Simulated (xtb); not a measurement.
**A workflow on C2ClF2Si (SMILES [C]#C[Si](F)(F)Cl)**

Wanted: a geometry optimisation (doublet C2ClF2Si, GFN2-xTB), then a geometry optimisation (singlet CH2BClO, GFN2-xTB), then a geometry optimisation (doublet C3H2BCl2F2OSi, GFN2-xTB) of C2ClF2Si and its partners. 

The calculation is run with xtb 6.7.1 later snapshot.

1 further run of the same task is left out (set aside as unsound or not needed).

### 1 The molecule

C2ClF2Si has 6 atoms, charge 0, and is taken as a doublet. As SMILES, `[C]#C[Si](F)(F)Cl`. The shape is that of a GFN2-xTB optimisation. The run starts from this shape.

Bond lengths: C1–C2 1.198 Å, C2–Si3 1.852 Å, Si3–F4 1.593 Å, Si3–F5 1.592 Å, Si3–Cl6 1.976 Å. Angles: C1–C2–Si3 178.9°, C2–Si3–F4 108.9°, C2–Si3–F5 108.9°, C2–Si3–Cl6 113.0°, F4–Si3–F5 101.6°, F4–Si3–Cl6 111.8°, F5–Si3–Cl6 111.9°.

### 2 A geometry optimisation at GFN2-xTB (run 1)

Input file geom.xyz:

```xyz
6

C      0.95895    -1.75325     1.55774
C      0.50165    -0.92234     0.82563
Si    -0.18670     0.34918    -0.33172
F     -0.99717    -0.38913    -1.48776
F      1.01152     1.00630    -1.14869
Cl    -1.28826     1.70924     0.58480
```

Command:

```sh
$ xtb geom.xyz --uhf 1 --gfn 2 --opt tight -P 1 | tee geom.out
```

Log:

```text
* xtb version 6.7.1
[...]
          :  # basis functions                  36          :
[...]
          :  # electrons                        33          :
[...]
          :  Hamiltonian                  GFN2-xTB          :
[...]
          :  net charge                          0          :
          :  unpaired electrons                  1          :
[...]
   *** convergence criteria satisfied after 14 iterations ***
[...]
   *** GEOMETRY OPTIMIZATION CONVERGED AFTER 2 ITERATIONS ***
[...]
   *** convergence criteria satisfied after 3 iterations ***
[...]
         ::                     SUMMARY                     ::
         :::::::::::::::::::::::::::::::::::::::::::::::::::::
         :: total energy             -19.992799022438 Eh    ::
         :: gradient norm              0.000470046115 Eh/a0 ::
         :: HOMO-LUMO gap              4.500761415259 eV    ::
         ::.................................................::
         :: SCC energy               -20.158360711404 Eh    ::
         :: -> isotropic ES            0.041376292125 Eh    ::
         :: -> anisotropic ES          0.000772063627 Eh    ::
         :: -> anisotropic XC         -0.000036142967 Eh    ::
         :: -> dispersion             -0.004878147863 Eh    ::
         :: repulsion energy           0.165561688966 Eh    ::
         :: add. restraining           0.000000000000 Eh    ::
         :: total charge               0.000000000004 e     ::
         :::::::::::::::::::::::::::::::::::::::::::::::::::::
[...]
        17        1.0000           -0.4149949             -11.2926 (HOMO)
        18                         -0.2495950              -6.7918 (LUMO)
[...]
     #   Z          covCN         q      C6AA      α(0)
     1   6          0.982    -0.042    37.209    10.246
     2   6          1.861    -0.078    33.281     9.318
     3  14          3.097     0.663   151.574    26.539
     4   9          0.705    -0.215    11.405     3.988
     5   9          0.705    -0.215    11.403     3.987
     6  17          0.805    -0.112   102.542    15.491
[...]
     #   Z sym  total        # sym  WBO       # sym  WBO       # sym  WBO
 ---------------------------------------------------------------------------
     1   6      3.227 --     2      2.997     3      0.129
     2   6      3.939 --     1      2.997     3      0.837
     3  14      4.356 --     6      1.167     5      1.112     4      1.112
                             2      0.837     1      0.129
     4   9      1.260 --     3      1.112
     5   9      1.260 --     3      1.112
     6  17      1.370 --     3      1.167
 ---------------------------------------------------------------------------
[...]
molecular dipole:
                 x           y           z       tot (Debye)
 q only:       -0.116       0.099       0.287
   full:       -0.277       0.309       0.378       1.427
molecular quadrupole (traceless):
[...]
          | TOTAL ENERGY              -19.992799022438 Eh   |
          | GRADIENT NORM               0.000470046115 Eh/α |
          | HOMO-LUMO GAP               4.500761415259 eV   |
           -------------------------------------------------
[...]
```

Standard error:

```text
normal termination of xtb
```

It also wrote xtbopt.xyz:

```text
6
 energy: -19.992799022438 gnorm: 0.000470046115 xtb: 6.7.1
C            0.95741205168603       -1.75414971850464        1.55774635896981
C            0.50277513775583       -0.92109831406704        0.82594062642867
Si          -0.18663577380518        0.34904050928045       -0.33205416388134
F           -0.99661715405377       -0.38974243531684       -1.48749149728238
F            1.01099768061523        1.00700235176830       -1.14947483169929
Cl          -1.28794194219815        1.70894760683978        0.58533350746453
```

Run time: 0.038 s. Hardware: 1 thread of Arm Neoverse V1, shared host.

After the run. Bond lengths: C1–C2 1.198 Å, C2–Si3 1.852 Å, Si3–F4 1.593 Å, Si3–F5 1.592 Å, Si3–Cl6 1.976 Å. Angles: C1–C2–Si3 178.9°, C2–Si3–F4 109.0°, C2–Si3–F5 108.9°, C2–Si3–Cl6 112.9°, F4–Si3–F5 101.6°, F4–Si3–Cl6 111.9°, F5–Si3–Cl6 111.9°.

### 3 CH2BClO: a geometry optimisation at GFN2-xTB (run 2)

Input file xcontrol:

```
$chrg 0
$spin 0
$end
```

Input file start.xyz:

```xyz
6

Cl    -0.69595    -2.25769     0.64864
B     -0.35314    -0.71543     0.08135
C      0.38974     0.60337     0.01628
O     -0.76389     0.17481    -0.80899
H      1.28012     0.74587    -0.58112
H      0.14312     1.44908     0.64384
```

Command:

```sh
$ xtb start.xyz --gfn 2 --input xcontrol --opt tight > start.out 2> xtb.err
```

Log, cut to the lines that bear on the results:

```text
* xtb version 6.7.1
[...]
          :  # basis functions                  24          :
[...]
          :  # electrons                        22          :
[...]
          :  Hamiltonian                  GFN2-xTB          :
[...]
          :  net charge                          0          :
          :  unpaired electrons                  0          :
[...]
   *** convergence criteria satisfied after 14 iterations ***
[...]
   *** GEOMETRY OPTIMIZATION CONVERGED AFTER 1 ITERATIONS ***
[...]
   *** convergence criteria satisfied after 3 iterations ***
[...]
         ::                     SUMMARY                     ::
         :::::::::::::::::::::::::::::::::::::::::::::::::::::
         :: total energy             -13.025042799904 Eh    ::
         :: gradient norm              0.000735246661 Eh/a0 ::
         :: HOMO-LUMO gap              5.308651428782 eV    ::
         ::.................................................::
         :: SCC energy               -13.111070946497 Eh    ::
         :: -> isotropic ES            0.053098175384 Eh    ::
         :: -> anisotropic ES         -0.001361645111 Eh    ::
         :: -> anisotropic XC         -0.000156913184 Eh    ::
         :: -> dispersion             -0.002487126750 Eh    ::
         :: repulsion energy           0.086028146593 Eh    ::
         :: add. restraining           0.000000000000 Eh    ::
         :: total charge              -0.000000000000 e     ::
         :::::::::::::::::::::::::::::::::::::::::::::::::::::
[...]
        11        2.0000           -0.4203889             -11.4394 (HOMO)
        12                         -0.2252995              -6.1307 (LUMO)
[...]
molecular dipole:
                 x           y           z       tot (Debye)
 q only:        0.535       0.242       0.357
   full:        0.387       0.253       0.212       1.293
molecular quadrupole (traceless):
[...]
          | TOTAL ENERGY              -13.025042799904 Eh   |
          | GRADIENT NORM               0.000735246661 Eh/α |
          | HOMO-LUMO GAP               5.308651428782 eV   |
           -------------------------------------------------
[...]
```

Standard error:

```text
normal termination of xtb
```

It also wrote xtbopt.xyz:

```text
6
 energy: -13.025042799904 gnorm: 0.000735246661 xtb: 6.7.1
Cl          -0.69595000000000       -2.25769000000000        0.64864000000000
B           -0.35314000000000       -0.71543000000000        0.08135000000000
C            0.38974000000000        0.60337000000000        0.01628000000000
O           -0.76389000000000        0.17481000000000       -0.80899000000000
H            1.28012000000000        0.74587000000000       -0.58112000000000
H            0.14312000000000        1.44908000000000        0.64384000000000
```

Run time: 0.026 s. Hardware: 1 thread of Arm Neoverse V1, shared host.

### 4 C3H2BCl2F2OSi: a structure relaxation at GFN2-xTB (run 3)

Input file input.xyz:

```xyz
12
start
C      0.95895000    -1.75325000     1.55774000
C      0.50165000    -0.92234000     0.82563000
Si    -0.18670000     0.34918000    -0.33172000
F     -0.99717000    -0.38913000    -1.48776000
F      1.01152000     1.00630000    -1.14869000
Cl    -1.28826000     1.70924000     0.58480000
Cl     0.51027000    -5.22295000     1.36102000
B     -0.32828000    -4.58196000     0.05569000
C     -1.53106000    -4.03107000    -0.68267000
O     -0.15797000    -4.21974000    -1.20674000
H     -1.80951000    -2.98631000    -0.65258000
H     -2.24663000    -4.66074000    -1.19390000
```

Command:

```sh
$ xtb input.xyz --uhf 1 -o tight > xtb.out
```

Log, cut to the lines that bear on the results:

```text
* xtb version 6.7.1
[...]
          :  # basis functions                  60          :
[...]
          :  # electrons                        55          :
[...]
          :  Hamiltonian                  GFN2-xTB          :
[...]
          :  net charge                          0          :
          :  unpaired electrons                  1          :
[...]
   *** convergence criteria satisfied after 19 iterations ***
[...]
   *** GEOMETRY OPTIMIZATION CONVERGED AFTER 41 ITERATIONS ***
[...]
   *** convergence criteria satisfied after 3 iterations ***
[...]
         ::                     SUMMARY                     ::
         :::::::::::::::::::::::::::::::::::::::::::::::::::::
         :: total energy             -33.112797146974 Eh    ::
         :: gradient norm              0.000540219731 Eh/a0 ::
         :: HOMO-LUMO gap              3.785185773723 eV    ::
         ::.................................................::
         :: SCC energy               -33.351825722081 Eh    ::
         :: -> isotropic ES            0.093824744098 Eh    ::
         :: -> anisotropic ES          0.000119899603 Eh    ::
         :: -> anisotropic XC          0.001716569953 Eh    ::
         :: -> dispersion             -0.010378425857 Eh    ::
         :: repulsion energy           0.239028575107 Eh    ::
         :: add. restraining           0.000000000000 Eh    ::
         :: total charge               0.000000000001 e     ::
         :::::::::::::::::::::::::::::::::::::::::::::::::::::
[...]
        28        1.0000           -0.3999700             -10.8837 (HOMO)
        29                         -0.2608670              -7.0986 (LUMO)
[...]
molecular dipole:
                 x           y           z       tot (Debye)
 q only:       -0.843      -0.540       0.096
   full:       -0.920      -0.582       0.217       2.823
molecular quadrupole (traceless):
[...]
          | TOTAL ENERGY              -33.112797146974 Eh   |
          | GRADIENT NORM               0.000540219731 Eh/α |
          | HOMO-LUMO GAP               3.785185773723 eV   |
           -------------------------------------------------
[...]
```

Standard error:

```text
normal termination of xtb
```

It also wrote xtbopt.xyz:

```text
12
 energy: -33.112797146974 gnorm: 0.000540219731 xtb: 6.7.1
C           -0.12573638157792       -2.30249902136596        0.02981094844308
C           -0.10073269151470       -1.09521468185599       -0.07691001632290
Si          -0.06853066494689        0.73582880663330       -0.22415539935283
F           -1.05351298743953        1.17298349710432       -1.40258726875762
F            1.34285080309626        1.20764031625666       -0.79709133920628
Cl          -0.50745145126930        1.70417813408545        1.44539591493605
Cl           0.24610084854955       -4.50784558109476        1.75696652537422
B           -0.14045040852471       -3.81729056046345        0.17140349632654
C           -1.34290927484577       -4.62505308881339       -0.69200483452149
O           -0.03180267501952       -4.70224042036292       -0.96339974009885
H           -1.95989008418571       -3.97428619766959       -1.30417396867853
H           -1.82112503227420       -5.49897120241493       -0.26243431822055
```

It took 0.55 s on 1 thread of Arm Neoverse V1, shared host.

Steps, from the record of the run:

```tsv
step	energy from the first frame kept (eV)
0	0.0000
2	-0.0101
4	-0.0416
6	-0.1011
8	-0.1263
10	-0.1337
12	-0.1843
14	-0.7126
16	-1.6451
18	-1.9527
20	-2.1470
22	-2.3065
24	-2.3835
26	-2.4378
28	-2.4640
30	-2.4781
32	-2.4822
34	-2.4838
36	-2.4850
38	-2.4859
40	-2.4859
```

After the run. Bond lengths: C1–C2 1.212 Å, C2–Si3 1.837 Å, Si3–F4 1.597 Å, Si3–F5 1.595 Å, Si3–Cl6 1.979 Å, C1–B8 1.521 Å, Cl7–B8 1.772 Å, B8–C9 1.686 Å, B8–O10 1.443 Å, C9–O10 1.341 Å, C9–H11 1.086 Å, C9–H12 1.085 Å. Some angles: C1–C2–Si3 179.5°, C2–C1–B8 179.3°, C2–Si3–F4 108.7°, C2–Si3–F5 109.8°, C2–Si3–Cl6 114.6°, F4–Si3–F5 101.5°, F4–Si3–Cl6 110.6°, F5–Si3–Cl6 110.8°, C1–B8–Cl7 118.0°, C1–B8–C9 115.9°.

### 5 Summary of results

```
                                       quantity          value
       run 1, GFN2-xTB: total energy at the end   -19.99280 Eh
                 run 1, GFN2-xTB: dipole moment         1.43 D
   run 1, GFN2-xTB: HOMO energy (partly filled)      -11.29 eV
                   run 1, GFN2-xTB: LUMO energy       -6.79 eV
             run 1, GFN2-xTB: dispersion energy  -12.81 kJ/mol
run 1, GFN2-xTB: mean polarisability (D4 model)     69.6 bohr³
               CH2BClO: total energy at the end   -13.02504 Eh
                         CH2BClO: dipole moment         1.29 D
                           CH2BClO: HOMO energy      -11.44 eV
                           CH2BClO: LUMO energy       -6.13 eV
                         CH2BClO: HOMO–LUMO gap        5.31 eV
                     CH2BClO: dispersion energy   -6.53 kJ/mol
        CH2BClO: mean polarisability (D4 model)     40.2 bohr³
         C3H2BCl2F2OSi: total energy at the end   -33.11280 Eh
                   C3H2BCl2F2OSi: dipole moment         2.82 D
     C3H2BCl2F2OSi: HOMO energy (partly filled)      -10.88 eV
                     C3H2BCl2F2OSi: LUMO energy       -7.10 eV
               C3H2BCl2F2OSi: dispersion energy  -27.25 kJ/mol
  C3H2BCl2F2OSi: mean polarisability (D4 model)    108.0 bohr³
```

In words: The optimisation (run 1, GFN2-xTB) took 2 steps and changed the energy by -0.000 eV. Mulliken charges (run 1, GFN2-xTB) run from -0.22 on F4 to +0.66 on Si3. The optimisation (C3H2BCl2F2OSi) took 41 steps and changed the energy by -2.486 eV. Bonds broke or formed on the way. Mulliken charges (C3H2BCl2F2OSi) run from -0.31 on O10 to +0.65 on Si3.
